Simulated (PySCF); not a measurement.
# C5H8Si: core binding energies at several levels of theory

How much do the core binding energies of C5H8Si (`C#CC(=C)[SiH2]C`) depend on the level of theory, and what does each level cost?

Computed with PySCF 2.14.0, with density-fitted response routines of our own, on a single molecule in the gas phase. Atoms are numbered from 0 throughout.

## 1. The molecule as given

14 atoms, charge 0, multiplicity 1; geometry from: GFN2-xTB. The atoms were then displaced at random by about 0.01 Å, so the start is not that level's minimum.

Bonds of the start (Å): C0–C1 1.19, C1–C2 1.41, C2–C3 1.30, C2–Si4 1.92, Si4–C5 1.90, C0–H6 1.07, C3–H7 1.10, C3–H8 1.06, Si4–H9 1.49, Si4–H10 1.45, C5–H11 1.10, C5–H12 1.09, C5–H13 1.09.

## 2. Relaxing the molecule at PBE0-D3(BJ)/def2-SVP

What the job is given:

```
{"job": {"xc": "PBE0", "basis": "def2-SVP", "d3": "d3bj", "grid": 1, "shake": 0.01, "kind": "geom"}, "charge": 0, "multiplicity": 1}
C     -1.260450     1.937430     1.444200
C     -1.164910     1.049230     0.661510
C     -0.985400    -0.036850    -0.223490
C     -1.763040    -0.231950    -1.242100
Si     0.528710    -1.153310     0.136690
C      2.108510    -0.107430    -0.042070
H     -1.395260     2.762360     2.106000
H     -2.619150     0.421890    -1.442030
H     -1.661570    -1.055860    -1.895620
H      0.419390    -1.666300     1.527890
H      0.508250    -2.254350    -0.811570
H      3.001540    -0.709550     0.170550
H      2.179910     0.299430    -1.054750
H      2.096310     0.730180     0.657030
```

The run is started by

```bash
> OMP_NUM_THREADS=1 python probes_run.py task.json out
```

This one command runs all jobs of the session in turn.

What it wrote:

```text
step   0  E = -484.15810800  max force = 0.046809
step   1  E = -484.16480990  max force = 0.009905
step   2  E = -484.16540201  max force = 0.002388
step   3  E = -484.16549668  max force = 0.001026
step   4  E = -484.16552257  max force = 0.000722
step   5  E = -484.16552852  max force = 0.000224
optimisation converged
```

Wall time 39 s (1 thread of Arm Neoverse V1, shared host); peak memory 0.5 GiB.

Step by step:

| step | energy from step 0 (eV) | largest force component (eV/Å) |
| --- | --- | --- |
| 0 | 0.0000 | 2.4070 |
| 1 | -0.1824 | 0.5093 |
| 2 | -0.1985 | 0.1228 |
| 3 | -0.2011 | 0.0528 |
| 4 | -0.2018 | 0.0371 |
| 5 | -0.2019 | 0.0115 |

Distances of close pairs at the start and the end, largest changes first:

| bond | before (Å) | after (Å) | change (Å) |
| --- | --- | --- | --- |
| C2–C3 | 1.296 | 1.347 | +0.051 |
| Si4–H10 | 1.453 | 1.496 | +0.043 |
| C3–H8 | 1.057 | 1.094 | +0.037 |
| Si4–C5 | 1.903 | 1.875 | -0.028 |
| C0–C1 | 1.188 | 1.216 | +0.028 |
| C2–Si4 | 1.915 | 1.893 | -0.023 |
| C1–C2 | 1.412 | 1.425 | +0.013 |
| C5–H13 | 1.091 | 1.101 | +0.010 |

The next job starts from the end point, and lists it.

| at the end point | value |
| --- | --- |
| point group (found at 0.08 Å tolerance) | C1 |
| rotational constants (GHz, main isotopes) | 3.674, 2.143, 1.518 |
| dipole moment (D) | 0.61 |

## 3. X-ray photoelectron lines: SCAN, X2C

What the job is given:

```
{"job": {"kind": "xps"}, "charge": 0, "multiplicity": 1}
C     -1.018235     2.208136     1.271691
C     -1.007855     1.276518     0.490957
C     -0.924294     0.140530    -0.365955
C     -1.667160     0.023892    -1.483746
Si     0.313253    -1.197122     0.145625
C      2.032842    -0.468000     0.306055
H     -1.043630     3.042983     1.947039
H     -2.379047     0.798082    -1.787915
H     -1.581696    -0.857230    -2.126170
H     -0.119068    -1.780325     1.453498
H      0.266323    -2.265305    -0.901108
H      2.761697    -1.239325     0.598886
H      2.359810    -0.024871    -0.646679
H      2.038784     0.321792     1.072868
```

Method: delta-SCF UKS SCAN, pcX-2 on the ionised atom, pcseg-1 elsewhere, spin-free X2C.

What it wrote:

```text
ground state, core basis on atom 0 (C), 159 functions
  cycle   1  E = -485.15669943  |g| = 5.42e-01
  cycle   2  E = -485.11479836  |g| = 6.44e-01
  cycle   3  E = -485.23280949  |g| = 1.34e-01
  cycle   4  E = -485.23655014  |g| = 6.89e-02
  cycle   5  E = -485.23763708  |g| = 2.30e-02
  cycle   6  E = -485.23776551  |g| = 1.14e-02
  cycle   7  E = -485.23780012  |g| = 2.70e-03
  cycle   8  E = -485.23780482  |g| = 7.25e-04
  cycle   9  E = -485.23780492  |g| = 1.71e-04
  E(ground) = -485.27963578 Eh
hole in C 1s of atom 0
  cycle   1  E = -473.99085528  |g| = 1.51e+00
  cycle   2  E = -472.17526326  |g| = 2.23e+00
  cycle   3  E = -474.32322179  |g| = 6.42e-01
  cycle   4  E = -474.46611773  |g| = 4.15e-01
  cycle   5  E = -474.56105370  |g| = 1.89e-01
  cycle   6  E = -474.57712137  |g| = 8.53e-02
  cycle   7  E = -474.58118444  |g| = 1.95e-02
  cycle   8  E = -474.58151271  |g| = 1.21e-02
  cycle   9  E = -474.58166686  |g| = 7.74e-03
  cycle  10  E = -474.58181892  |g| = 6.62e-03
  cycle  11  E = -474.58189103  |g| = 3.23e-03
  cycle  12  E = -474.58191877  |g| = 2.21e-03
  cycle  13  E = -474.58193064  |g| = 1.11e-03
  cycle  14  E = -474.58193765  |g| = 6.50e-04
  cycle  15  E = -474.58193906  |g| = 2.93e-04
  E(ion) = -474.62263417 Eh   <S^2> = 0.8555   hole on atom = 1.000   binding energy = 289.992 eV
ground state, core basis on atom 1 (C), 159 functions
  cycle   1  E = -485.23806203  |g| = 6.49e-02
  cycle   2  E = -485.23603912  |g| = 9.19e-02
  cycle   3  E = -485.23766790  |g| = 4.97e-02
  cycle   4  E = -485.23833391  |g| = 9.35e-03
  cycle   5  E = -485.23835777  |g| = 1.75e-03
  cycle   6  E = -485.23835806  |g| = 5.15e-04
  cycle   7  E = -485.23835848  |g| = 1.55e-04
  E(ground) = -485.28035824 Eh
hole in C 1s of atom 1
  cycle   1  E = -473.98198141  |g| = 1.51e+00
  cycle   2  E = -472.20153938  |g| = 2.25e+00
  cycle   3  E = -474.36559619  |g| = 5.34e-01
  cycle   4  E = -474.36650280  |g| = 5.32e-01
  cycle   5  E = -474.51991774  |g| = 2.50e-01
  cycle   6  E = -474.55093280  |g| = 9.42e-02
  cycle   7  E = -474.55582500  |g| = 3.38e-02
  cycle   8  E = -474.55686431  |g| = 1.60e-02
  cycle   9  E = -474.55741616  |g| = 1.27e-02
  cycle  10  E = -474.55801054  |g| = 8.90e-03
  cycle  11  E = -474.55837369  |g| = 5.75e-03
  cycle  12  E = -474.55848415  |g| = 3.86e-03
  cycle  13  E = -474.55855438  |g| = 2.69e-03
  cycle  14  E = -474.55857801  |g| = 1.73e-03
  cycle  15  E = -474.55858425  |g| = 1.17e-03
  cycle  16  E = -474.55858682  |g| = 5.79e-04
  cycle  17  E = -474.55858732  |g| = 4.67e-04
  E(ion) = -474.59856204 Eh   <S^2> = 0.9270   hole on atom = 1.000   binding energy = 290.666 eV
ground state, core basis on atom 2 (C), 159 functions
  cycle   1  E = -485.23652485  |g| = 5.99e-02
  cycle   2  E = -485.23589080  |g| = 5.32e-02
  cycle   3  E = -485.23571515  |g| = 5.76e-02
  cycle   4  E = -485.23662747  |g| = 1.23e-02
  cycle   5  E = -485.23666805  |g| = 1.87e-03
  cycle   6  E = -485.23666628  |g| = 5.00e-04
  cycle   7  E = -485.23666825  |g| = 1.10e-04
  E(ground) = -485.27781571 Eh
hole in C 1s of atom 2
  cycle   1  E = -473.96426521  |g| = 1.52e+00
  cycle   2  E = -472.75572322  |g| = 2.10e+00
  cycle   3  E = -474.27666095  |g| = 7.29e-01
  cycle   4  E = -474.40070664  |g| = 5.12e-01
  cycle   5  E = -474.53611995  |g| = 1.69e-01
  cycle   6  E = -474.54771984  |g| = 8.13e-02
  cycle   7  E = -474.55180795  |g| = 2.19e-02
  cycle   8  E = -474.55226454  |g| = 1.03e-02
  cycle   9  E = -474.55251418  |g| = 8.08e-03
  cycle  10  E = -474.55275178  |g| = 7.59e-03
  cycle  11  E = -474.55297617  |g| = 6.48e-03
  cycle  12  E = -474.55320858  |g| = 3.34e-03
  cycle  13  E = -474.55324832  |g| = 1.93e-03
  cycle  14  E = -474.55325372  |g| = 1.12e-03
  cycle  15  E = -474.55325779  |g| = 6.88e-04
  cycle  16  E = -474.55325782  |g| = 7.03e-04
  cycle  17  E = -474.55325844  |g| = 3.85e-04
  E(ion) = -474.59299706 Eh   <S^2> = 0.9163   hole on atom = 1.000   binding energy = 290.749 eV
ground state, core basis on atom 3 (C), 159 functions
  cycle   1  E = -485.23461365  |g| = 5.98e-02
  cycle   2  E = -485.23394156  |g| = 5.50e-02
  cycle   3  E = -485.23420681  |g| = 4.42e-02
  cycle   4  E = -485.23477092  |g| = 5.07e-03
  cycle   5  E = -485.23477965  |g| = 1.97e-03
  cycle   6  E = -485.23477936  |g| = 5.95e-04
  cycle   7  E = -485.23478025  |g| = 1.66e-04
  E(ground) = -485.27591312 Eh
hole in C 1s of atom 3
  cycle   1  E = -473.97066928  |g| = 1.51e+00
  cycle   2  E = -472.64473148  |g| = 2.08e+00
  cycle   3  E = -474.27699232  |g| = 7.03e-01
  cycle   4  E = -474.34396195  |g| = 6.01e-01
  cycle   5  E = -474.54995968  |g| = 1.95e-01
  cycle   6  E = -474.56903307  |g| = 4.99e-02
  cycle   7  E = -474.57061838  |g| = 1.19e-02
  cycle   8  E = -474.57073029  |g| = 7.44e-03
  cycle   9  E = -474.57079118  |g| = 4.54e-03
  cycle  10  E = -474.57083601  |g| = 2.59e-03
  cycle  11  E = -474.57086602  |g| = 1.85e-03
  cycle  12  E = -474.57087883  |g| = 8.65e-04
  cycle  13  E = -474.57088112  |g| = 4.62e-04
  E(ion) = -474.61117401 Eh   <S^2> = 0.8119   hole on atom = 1.000   binding energy = 290.202 eV
ground state, core basis on atom 4 (Si), 170 functions
  cycle   1  E = -485.32900462  |g| = 2.87e-01
  cycle   2  E = -485.32885555  |g| = 4.55e-02
  cycle   3  E = -485.32751140  |g| = 7.48e-02
  cycle   4  E = -485.32904709  |g| = 2.48e-02
  cycle   5  E = -485.32920235  |g| = 7.56e-03
  cycle   6  E = -485.32921781  |g| = 1.17e-03
  cycle   7  E = -485.32921823  |g| = 1.93e-04
  E(ground) = -485.32861568 Eh
hole in Si 1s of atom 4
  cycle   1  E = -416.40801825  |g| = 4.35e+00
  cycle   2  E = -416.14886844  |g| = 2.28e+00
  cycle   3  E = -416.63489376  |g| = 1.15e+00
  cycle   4  E = -417.22046147  |g| = 6.82e-01
  cycle   5  E = -417.39986052  |g| = 3.61e-01
  cycle   6  E = -417.46453304  |g| = 1.13e-01
  cycle   7  E = -417.46957909  |g| = 6.71e-02
  cycle   8  E = -417.47245524  |g| = 8.12e-03
  cycle   9  E = -417.47249285  |g| = 3.20e-03
  cycle  10  E = -417.47250001  |g| = 8.84e-04
  cycle  11  E = -417.47250123  |g| = 4.98e-04
  E(ion) = -417.48000844 Eh   <S^2> = 0.7524   hole on atom = 1.000   binding energy = 1846.255 eV
hole in Si 2p of atom 4
  cycle   1  E = -481.06674991  |g| = 1.24e+00
  cycle   2  E = -480.74830828  |g| = 1.23e+00
  cycle   3  E = -481.25872825  |g| = 4.84e-01
  cycle   4  E = -481.35490086  |g| = 2.83e-01
  cycle   5  E = -481.39010619  |g| = 1.07e-01
  cycle   6  E = -481.39481947  |g| = 5.44e-02
  cycle   7  E = -481.39660863  |g| = 1.47e-02
  cycle   8  E = -481.39674703  |g| = 2.97e-03
  cycle   9  E = -481.39675231  |g| = 7.19e-04
  cycle  10  E = -481.39675326  |g| = 4.28e-04
  E(ion) = -481.40792648 Eh   <S^2> = 0.7524   hole on atom = 1.002   binding energy = 106.687 eV
  2p3/2 = 106.465 eV   2p1/2 = 107.088 eV
ground state, core basis on atom 5 (C), 159 functions
  cycle   1  E = -485.23341012  |g| = 6.02e-02
  cycle   2  E = -485.23336733  |g| = 2.67e-02
  cycle   3  E = -485.23337319  |g| = 2.65e-02
  cycle   4  E = -485.23351008  |g| = 1.48e-02
  cycle   5  E = -485.23357012  |g| = 1.75e-03
  cycle   6  E = -485.23357054  |g| = 1.89e-04
  E(ground) = -485.27449054 Eh
hole in C 1s of atom 5
  cycle   1  E = -474.00062110  |g| = 1.50e+00
  cycle   2  E = -473.34465103  |g| = 1.77e+00
  cycle   3  E = -474.51601910  |g| = 3.41e-01
  cycle   4  E = -474.54128127  |g| = 2.19e-01
  cycle   5  E = -474.56547168  |g| = 9.03e-02
  cycle   6  E = -474.56963027  |g| = 2.83e-02
  cycle   7  E = -474.56988899  |g| = 1.77e-02
  cycle   8  E = -474.57003837  |g| = 8.68e-03
  cycle   9  E = -474.57008472  |g| = 1.89e-03
  cycle  10  E = -474.57008671  |g| = 9.80e-04
  cycle  11  E = -474.57008853  |g| = 4.62e-04
  E(ion) = -474.61007621 Eh   <S^2> = 0.7673   hole on atom = 1.000   binding energy = 290.193 eV
```

Wall time 62 s (1 thread of Arm Neoverse V1, shared host); peak memory 0.69 GiB.

The holes in one table. −ε is the ground-state orbital energy:

| hole | stands for | environment | ΔSCF (eV; 2p as the shell's mean) | −ε (eV) | ⟨S²⟩ |
| --- | --- | --- | --- | --- | --- |
| C1s on C0 | C0 | terminal alkyne carbon | 289.99 (doubtful) | 273.7 | 0.855 |
| C1s on C1 | C1 | alkyne carbon | 290.67 (doubtful) | 273.9 | 0.927 |
| C1s on C2 | C2 | fully substituted alkene carbon | 290.75 (doubtful) | 274.4 | 0.916 |
| C1s on C3 | C3 | terminal =CH2 carbon | 290.20 | 274.2 | 0.812 |
| Si1s on Si4 | Si4 | silicon bonded to 2 C, 2 H | 1846.25 | 1793.2 | 0.752 |
| Si2p on Si4 | Si4 | silicon bonded to 2 C, 2 H | 106.67 | 96.1 | 0.752 |
| C1s on C5 | C5 | methyl carbon bonded to Si | 290.19 | 273.3 | 0.767 |

Doubtful: the ion did not converge, its hole moved, or its ⟨S²⟩ is well above 0.75.

With the spin-orbit splitting: Si4 2p3/2 106.46, 2p1/2 107.09 eV. The table gives each 2p level as the mean over the whole 2p shell (two parts 2p3/2, one part 2p1/2), which differs a little from the single hole in the log.

## 4. X-ray photoelectron lines: B3LYP, X2C

The job, as its differences from that of step 3:

```diff
@@ -1,2 +1,2 @@
-{"job": {"kind": "xps"}, "charge": 0, "multiplicity": 1}
+{"job": {"kind": "xps", "xc": "B3LYP"}, "charge": 0, "multiplicity": 1}
 C     -1.018235     2.208136     1.271691
```

Level: delta-SCF UKS B3LYP, pcX-2 on the ionised atom, pcseg-1 elsewhere, spin-free X2C.

What it wrote:

```text
ground state, core basis on atom 0 (C), 159 functions
  cycle   1  E = -485.32996761  |g| = 4.48e-01
  cycle   2  E = -485.31849045  |g| = 4.81e-01
  cycle   3  E = -485.38212096  |g| = 6.91e-02
  cycle   4  E = -485.38298032  |g| = 4.54e-02
  cycle   5  E = -485.38352944  |g| = 1.34e-02
  cycle   6  E = -485.38356808  |g| = 5.25e-03
  cycle   7  E = -485.38357325  |g| = 1.74e-03
  cycle   8  E = -485.38357329  |g| = 1.99e-04
  E(ground) = -485.38398610 Eh
hole in C 1s of atom 0
  cycle   1  E = -474.13920734  |g| = 1.51e+00
  cycle   2  E = -472.83823210  |g| = 2.09e+00
  cycle   3  E = -474.55148413  |g| = 5.42e-01
  cycle   4  E = -474.66385346  |g| = 3.01e-01
  cycle   5  E = -474.71690282  |g| = 7.00e-02
  cycle   6  E = -474.71865045  |g| = 3.87e-02
  cycle   7  E = -474.71946527  |g| = 9.91e-03
  cycle   8  E = -474.71954117  |g| = 4.49e-03
  cycle   9  E = -474.71956554  |g| = 2.36e-03
  cycle  10  E = -474.71958240  |g| = 1.65e-03
  cycle  11  E = -474.71958508  |g| = 4.44e-04
  E(ion) = -474.71997479 Eh   <S^2> = 0.7818   hole on atom = 1.000   binding energy = 290.183 eV
ground state, core basis on atom 1 (C), 159 functions
  cycle   1  E = -485.38424752  |g| = 4.59e-02
  cycle   2  E = -485.38381153  |g| = 4.70e-02
  cycle   3  E = -485.38408820  |g| = 3.29e-02
  cycle   4  E = -485.38435574  |g| = 5.23e-03
  cycle   5  E = -485.38436316  |g| = 8.49e-04
  cycle   6  E = -485.38436408  |g| = 1.56e-04
  E(ground) = -485.38462809 Eh
hole in C 1s of atom 1
  cycle   1  E = -474.13199863  |g| = 1.52e+00
  cycle   2  E = -473.16347406  |g| = 2.01e+00
  cycle   3  E = -474.48534580  |g| = 6.84e-01
  cycle   4  E = -474.63408897  |g| = 3.34e-01
  cycle   5  E = -474.68912771  |g| = 1.01e-01
  cycle   6  E = -474.69517423  |g| = 3.06e-02
  cycle   7  E = -474.69567408  |g| = 1.28e-02
  cycle   8  E = -474.69580724  |g| = 4.39e-03
  cycle   9  E = -474.69586795  |g| = 2.70e-03
  cycle  10  E = -474.69590590  |g| = 1.33e-03
  cycle  11  E = -474.69591021  |g| = 5.54e-04
  cycle  12  E = -474.69591169  |g| = 2.73e-04
  E(ion) = -474.69618341 Eh   <S^2> = 0.7880   hole on atom = 1.000   binding energy = 290.847 eV
ground state, core basis on atom 2 (C), 159 functions
  cycle   1  E = -485.38204479  |g| = 4.35e-02
  cycle   2  E = -485.38194330  |g| = 2.64e-02
  cycle   3  E = -485.38198441  |g| = 2.29e-02
  cycle   4  E = -485.38211035  |g| = 5.52e-03
  cycle   5  E = -485.38211707  |g| = 7.82e-04
  cycle   6  E = -485.38211825  |g| = 1.61e-04
  E(ground) = -485.38220579 Eh
hole in C 1s of atom 2
  cycle   1  E = -474.11712406  |g| = 1.53e+00
  cycle   2  E = -473.16772159  |g| = 2.00e+00
  cycle   3  E = -474.53400320  |g| = 5.77e-01
  cycle   4  E = -474.60835457  |g| = 4.12e-01
  cycle   5  E = -474.69028479  |g| = 1.02e-01
  cycle   6  E = -474.69474030  |g| = 3.53e-02
  cycle   7  E = -474.69546313  |g| = 9.95e-03
  cycle   8  E = -474.69554843  |g| = 3.17e-03
  cycle   9  E = -474.69558278  |g| = 2.00e-03
  cycle  10  E = -474.69560505  |g| = 1.48e-03
  cycle  11  E = -474.69561272  |g| = 4.84e-04
  E(ion) = -474.69570074 Eh   <S^2> = 0.7807   hole on atom = 1.000   binding energy = 290.795 eV
ground state, core basis on atom 3 (C), 159 functions
  cycle   1  E = -485.38064266  |g| = 4.64e-02
  cycle   2  E = -485.38028547  |g| = 4.31e-02
  cycle   3  E = -485.38060389  |g| = 2.51e-02
  cycle   4  E = -485.38077148  |g| = 3.23e-03
  cycle   5  E = -485.38077477  |g| = 1.11e-03
  cycle   6  E = -485.38077394  |g| = 1.65e-04
  E(ground) = -485.38111263 Eh
hole in C 1s of atom 3
  cycle   1  E = -474.11978886  |g| = 1.51e+00
  cycle   2  E = -473.06886262  |g| = 2.00e+00
  cycle   3  E = -474.54118452  |g| = 5.45e-01
  cycle   4  E = -474.56923444  |g| = 4.89e-01
  cycle   5  E = -474.70155529  |g| = 1.30e-01
  cycle   6  E = -474.70970480  |g| = 2.92e-02
  cycle   7  E = -474.71019531  |g| = 7.06e-03
  cycle   8  E = -474.71022750  |g| = 3.50e-03
  cycle   9  E = -474.71024166  |g| = 1.41e-03
  cycle  10  E = -474.71024921  |g| = 6.89e-04
  cycle  11  E = -474.71025008  |g| = 2.70e-04
  E(ion) = -474.71051973 Eh   <S^2> = 0.7744   hole on atom = 1.000   binding energy = 290.362 eV
ground state, core basis on atom 4 (Si), 170 functions
  cycle   1  E = -485.44755467  |g| = 1.64e-01
  cycle   2  E = -485.44761669  |g| = 3.75e-02
  cycle   3  E = -485.44757475  |g| = 2.99e-02
  cycle   4  E = -485.44771500  |g| = 1.57e-02
  cycle   5  E = -485.44777626  |g| = 2.24e-03
  cycle   6  E = -485.44777692  |g| = 7.70e-04
  cycle   7  E = -485.44777765  |g| = 5.93e-05
  E(ground) = -485.44814046 Eh
hole in Si 1s of atom 4
  cycle   1  E = -416.56372610  |g| = 4.39e+00
  cycle   2  E = -416.74582212  |g| = 2.08e+00
  cycle   3  E = -417.28454988  |g| = 8.01e-01
  cycle   4  E = -417.51340564  |g| = 5.05e-01
  cycle   5  E = -417.62546172  |g| = 2.05e-01
  cycle   6  E = -417.64611977  |g| = 5.23e-02
  cycle   7  E = -417.64739801  |g| = 2.12e-02
  cycle   8  E = -417.64765742  |g| = 3.75e-03
  cycle   9  E = -417.64766591  |g| = 5.31e-04
  cycle  10  E = -417.64766595  |g| = 2.33e-04
  E(ion) = -417.64804625 Eh   <S^2> = 0.7518   hole on atom = 1.000   binding energy = 1844.935 eV
hole in Si 2p of atom 4
  cycle   1  E = -481.19304344  |g| = 1.23e+00
  cycle   2  E = -481.09798139  |g| = 1.07e+00
  cycle   3  E = -481.46767470  |g| = 3.27e-01
  cycle   4  E = -481.50943195  |g| = 1.91e-01
  cycle   5  E = -481.52551397  |g| = 6.37e-02
  cycle   6  E = -481.52736234  |g| = 2.60e-02
  cycle   7  E = -481.52774249  |g| = 4.72e-03
  cycle   8  E = -481.52775644  |g| = 7.44e-04
  cycle   9  E = -481.52775667  |g| = 2.70e-04
  E(ion) = -481.52814762 Eh   <S^2> = 0.7522   hole on atom = 1.002   binding energy = 106.668 eV
  2p3/2 = 106.479 eV   2p1/2 = 107.098 eV
ground state, core basis on atom 5 (C), 159 functions
  cycle   1  E = -485.37943840  |g| = 4.32e-02
  cycle   2  E = -485.37943520  |g| = 1.72e-02
  cycle   3  E = -485.37945321  |g| = 1.58e-02
  cycle   4  E = -485.37950919  |g| = 6.45e-03
  cycle   5  E = -485.37951678  |g| = 9.93e-04
  cycle   6  E = -485.37951959  |g| = 1.14e-04
  E(ground) = -485.37973352 Eh
hole in C 1s of atom 5
  cycle   1  E = -474.15060765  |g| = 1.51e+00
  cycle   2  E = -473.69850818  |g| = 1.68e+00
  cycle   3  E = -474.68400604  |g| = 2.57e-01
  cycle   4  E = -474.70523972  |g| = 1.16e-01
  cycle   5  E = -474.71146902  |g| = 4.46e-02
  cycle   6  E = -474.71237104  |g| = 1.58e-02
  cycle   7  E = -474.71249424  |g| = 5.76e-03
  cycle   8  E = -474.71251363  |g| = 2.15e-03
  cycle   9  E = -474.71251563  |g| = 6.58e-04
  cycle  10  E = -474.71251606  |g| = 3.19e-04
  E(ion) = -474.71286308 Eh   <S^2> = 0.7596   hole on atom = 1.000   binding energy = 290.260 eV
```

Wall time 67 s (1 thread of Arm Neoverse V1, shared host); peak memory 0.73 GiB.

The holes in one table. −ε is the ground-state orbital energy:

| hole | stands for | environment | ΔSCF (eV; 2p as the shell's mean) | −ε (eV) | ⟨S²⟩ |
| --- | --- | --- | --- | --- | --- |
| C1s on C0 | C0 | terminal alkyne carbon | 290.18 | 277.1 | 0.782 |
| C1s on C1 | C1 | alkyne carbon | 290.85 | 277.3 | 0.788 |
| C1s on C2 | C2 | fully substituted alkene carbon | 290.79 | 277.6 | 0.781 |
| C1s on C3 | C3 | terminal =CH2 carbon | 290.36 | 277.5 | 0.774 |
| Si1s on Si4 | Si4 | silicon bonded to 2 C, 2 H | 1844.93 | 1802.8 | 0.752 |
| Si2p on Si4 | Si4 | silicon bonded to 2 C, 2 H | 106.69 | 98.7 | 0.752 |
| C1s on C5 | C5 | methyl carbon bonded to Si | 290.26 | 276.6 | 0.760 |

With the spin-orbit splitting: Si4 2p3/2 106.48, 2p1/2 107.10 eV. The table gives each 2p level as the mean over the whole 2p shell (two parts 2p3/2, one part 2p1/2), which differs a little from the single hole in the log.

(Part 1 of 4 ends here.)
